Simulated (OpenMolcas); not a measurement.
**A workflow on Si3NH9 (trisilylamine)**

Wanted: a single-point energy (HF/ANO-RCC-VDZ), then a single-point energy (CASSCF(2,2)/ANO-RCC-VDZ), then the energy (CASPT2(2,2)/ANO-RCC-VDZ) of Si3NH9 (trisilylamine). 

The results are computed with OpenMolcas 26.06.

### 1 The structure to begin with

The species is Si3NH9 (13 atoms), meant as a singlet with charge 0. SMILES: `[SiH3]N([SiH3])[SiH3]`. Geometry: relaxed at GFN2-xTB.

Bond lengths: Si1–N2 1.745 Å, N2–Si3 1.744 Å, N2–Si4 1.745 Å, Si1–H5 1.461 Å, Si1–H6 1.462 Å, Si1–H7 1.468 Å, Si3–H8 1.461 Å, Si3–H9 1.468 Å, Si3–H10 1.461 Å, Si4–H11 1.461 Å, Si4–H12 1.461 Å, Si4–H13 1.468 Å. Some angles: Si1–N2–Si3 119.2°, Si1–N2–Si4 119.2°, Si3–N2–Si4 119.6°, N2–Si1–H5 107.6°, N2–Si1–H6 107.5°, N2–Si1–H7 110.5°, N2–Si3–H8 107.6°, N2–Si3–H9 110.5°, N2–Si3–H10 107.6°, N2–Si4–H11 107.5°.

### 2 The energy at HF/ANO-RCC-VDZ (DKH2, RICD fitting) (run 1)

File step1.input:

```
* H9NSi3 Hartree-Fock

&GATEWAY
 Coord
 13
 bohr
 Si    -0.99898482     2.69909582    -1.57701425
 N     -0.25242962    -0.01952087     0.13180840
 Si     1.46011579     0.25962947     2.93451790
 Si    -0.50523718    -2.96188114    -1.33486474
 H     -3.17525012     2.10931230    -3.17184861
 H     -1.61698195     4.68279803     0.24288650
 H      1.15044637     3.47926925    -3.14667746
 H      1.00153595    -2.02096760     4.42222369
 H      4.16903819     0.51903218     2.39753333
 H      0.53690899     2.50160055     4.25575772
 H     -2.77984382    -2.91883318    -2.89974694
 H     -0.71318264    -4.86725420     0.65271140
 H      1.72386486    -3.46228062    -2.90728695
 Basis = ANO-RCC-VDZ
 Group = NoSym
 RICD

&SEWARD

&SCF
 PrOrbitals = 1 1
```

Launch:

```
$ export MOLCAS_MEM=1860
$ pymolcas step1.input > step1.log
```

What it wrote (excerpt; [...] marks lines left out):

```text
--- Start Module: gateway ---
[...]
--- Stop Module: gateway /rc=_RC_ALL_IS_WELL_ ---
--- Start Module: seward ---
[...]
      Basis functions           66
--- Stop Module: seward /rc=_RC_ALL_IS_WELL_ ---
[...]
--- Start Module: scf ---
[...]
       Convergence after  10 Iterations
[...]
::    Total SCF energy                               -928.2433672555
[...]
      Total spin, S                                     0.0000000000
[...]
      Total electronic charge=   58.000000
      Total            charge=   -0.000000
[...]
      Dipole Moment (debye):
      Origin of the operator (angstrom)=   -0.0221   -0.0017    0.0115
                   X=  1.1953E-01               Y=  4.8789E-03               Z= -6.1408E-02           Total=  1.3447E-01
      Quadrupole Moment (debye*angstrom):
[...]
--- Stop Module: scf /rc=_RC_ALL_IS_WELL_ ---
[...]
```

Run time: 3.6 s. Hardware: 1 thread of Arm Neoverse V1, shared host; peak memory 0.08 GiB.

### 3 A single-point energy at CASSCF(2,2)/ANO-RCC-VDZ (DKH2, RICD fitting) (run 2)

File step2.inp:

```
>>> EXPORT MOLCAS_PRINT=2

&GATEWAY
  Coord
  13
  bohr
  Si    -0.99898482     2.69909582    -1.57701425
  N     -0.25242962    -0.01952087     0.13180840
  Si     1.46011579     0.25962947     2.93451790
  Si    -0.50523718    -2.96188114    -1.33486474
  H     -3.17525012     2.10931230    -3.17184861
  H     -1.61698195     4.68279803     0.24288650
  H      1.15044637     3.47926925    -3.14667746
  H      1.00153595    -2.02096760     4.42222369
  H      4.16903819     0.51903218     2.39753333
  H      0.53690899     2.50160055     4.25575772
  H     -2.77984382    -2.91883318    -2.89974694
  H     -0.71318264    -4.86725420     0.65271140
  H      1.72386486    -3.46228062    -2.90728695
  Basis = ANO-RCC-VDZ
  Group = NoSym
  RICD

&SEWARD

&RASSCF
  FileOrb = $CurrDir/step1.ScfOrb
  Spin = 1
  Nactel = 2 0 0
  Inactive = 28
  Ras2 = 2
  OrbListing = Nothing
```

Launch:

```
$ export MOLCAS_MEM=1860
$ pymolcas step2.inp > step2.log
```

What it wrote (excerpt; [...] marks lines left out):

```text
--- Start Module: gateway ---
[...]
--- Stop Module: gateway /rc=_RC_ALL_IS_WELL_ ---
--- Start Module: seward ---
[...]
      Basis functions           66
--- Stop Module: seward /rc=_RC_ALL_IS_WELL_ ---
[...]
--- Start Module: rasscf ---
[...]
      Number of active orbitals                  2
[...]
      Spin quantum number                      0.0
[...]
      Active orbitals                            2
[...]
      Number of CSFs                             3
[...]
      Number of root(s) required                 1
[...]
      Convergence after 20 iterations
[...]
      printout of CI-coefficients larger than  0.05 for root  1
      energy=    -928.255523
      conf/sym  11     Coeff  Weight
             1  20   0.99657 0.99314
             3  02  -0.08280 0.00686
      Natural orbitals and occupation numbers for root  1
      sym 1:   1.986287   0.013713
      ************************************************************************************************************************
      *                                                    Final results                                                     *
[...]
::    RASSCF root number  1 Total energy:   -928.25552345
[...]
      Total electronic charge=   58.000000
      Total            charge=   -0.000000
[...]
      Dipole Moment (debye):
      Origin of the operator (angstrom)=   -0.0221   -0.0017    0.0115
                   X=  9.4376E-02               Y=  3.3165E-03               Z= -4.8578E-02           Total=  1.0620E-01
      Quadrupole Moment (debye*angstrom):
[...]
--- Stop Module: rasscf /rc=_RC_ALL_IS_WELL_ ---
[...]
```

Run time: 4.5 s. Hardware: 1 thread of Arm Neoverse V1, shared host; peak memory 0.083 GiB.

### 4 A single-point energy at CASPT2(2,2)/ANO-RCC-VDZ (DKH2, RICD fitting, ipea shift 0.25 Eh, pt2 variant SS) (run 3)

File step3.inp:

```
&GATEWAY
COORD
13
bohr
Si    -0.99898482     2.69909582    -1.57701425
N     -0.25242962    -0.01952087     0.13180840
Si     1.46011579     0.25962947     2.93451790
Si    -0.50523718    -2.96188114    -1.33486474
H     -3.17525012     2.10931230    -3.17184861
H     -1.61698195     4.68279803     0.24288650
H      1.15044637     3.47926925    -3.14667746
H      1.00153595    -2.02096760     4.42222369
H      4.16903819     0.51903218     2.39753333
H      0.53690899     2.50160055     4.25575772
H     -2.77984382    -2.91883318    -2.89974694
H     -0.71318264    -4.86725420     0.65271140
H      1.72386486    -3.46228062    -2.90728695
BASIS
ANO-RCC-VDZ
GROUP
NoSym
RICD
&SEWARD
&RASSCF
FILEORB
$CurrDir/step2.RasOrb
SPIN
1
NACTEL
2 0 0
INACTIVE
28
RAS2
2
ORBLISTING
Nothing
&CASPT2
IMAGINARY
0.2
```

Launch:

```
$ export MOLCAS_MEM=1860
$ pymolcas step3.inp > step3.log
```

What it wrote (excerpt; [...] marks lines left out):

```text
--- Start Module: gateway ---
[...]
--- Stop Module: gateway /rc=_RC_ALL_IS_WELL_ ---
[...]
      Basis functions           66
[...]
--- Start Module: rasscf ---
[...]
      Number of active orbitals                  2
[...]
      Spin quantum number                      0.0
[...]
      Active orbitals                            2
[...]
      Number of CSFs                             3
[...]
      Number of root(s) required                 1
[...]
      Convergence after  4 iterations
[...]
      printout of CI-coefficients larger than  0.05 for root  1
      energy=    -928.255523
      conf/sym  11     Coeff  Weight
             1  20   0.99657 0.99314
             3  02  -0.08281 0.00686
      Natural orbitals and occupation numbers for root  1
      sym 1:   1.986287   0.013713
      ************************************************************************************************************************
      *                                                    Final results                                                     *
[...]
::    RASSCF root number  1 Total energy:   -928.25552346
[...]
      Total electronic charge=   58.000000
      Total            charge=   -0.000000
[...]
      Dipole Moment (debye):
      Origin of the operator (angstrom)=   -0.0221   -0.0017    0.0115
                   X=  9.4359E-02               Y=  3.3438E-03               Z= -4.8581E-02           Total=  1.0618E-01
      Quadrupole Moment (debye*angstrom):
[...]
--- Stop Module: rasscf /rc=_RC_ALL_IS_WELL_ ---
[...]
--- Start Module: caspt2 ---
[...]
      E2 (Variational):          -0.2662559424
      Total energy:            -928.5217794016
[...]
      Reference weight:           0.89847
[...]
::    CASPT2 Root  1     Total energy:   -928.52177940
[...]
--- Stop Module: caspt2 /rc=_RC_ALL_IS_WELL_ ---
[...]
```

Wall time 4.2 s (1 thread of Arm Neoverse V1, shared host); peak memory 0.083 GiB.

### 5 Results

| quantity | value |
| --- | --- |
| run 1, HF/ANO-RCC-VDZ: total energy | -928.24337 Eh |
| run 1, HF/ANO-RCC-VDZ: dipole moment | 0.13 D |
| run 1, HF/ANO-RCC-VDZ: HOMO energy | -10.30 eV |
| run 1, HF/ANO-RCC-VDZ: LUMO energy | 2.27 eV |
| run 1, HF/ANO-RCC-VDZ: HOMO–LUMO gap | 12.57 eV |
| run 2, CASSCF(2,2)/ANO-RCC-VDZ: total energy | -928.25552 Eh |
| run 2, CASSCF(2,2)/ANO-RCC-VDZ: dipole moment (CASSCF density) | 0.11 D |
| run 3, CASPT2(2,2)/ANO-RCC-VDZ: total energy | -928.52178 Eh |
| run 3, CASPT2(2,2)/ANO-RCC-VDZ: dipole moment (CASSCF density) | 0.11 D |
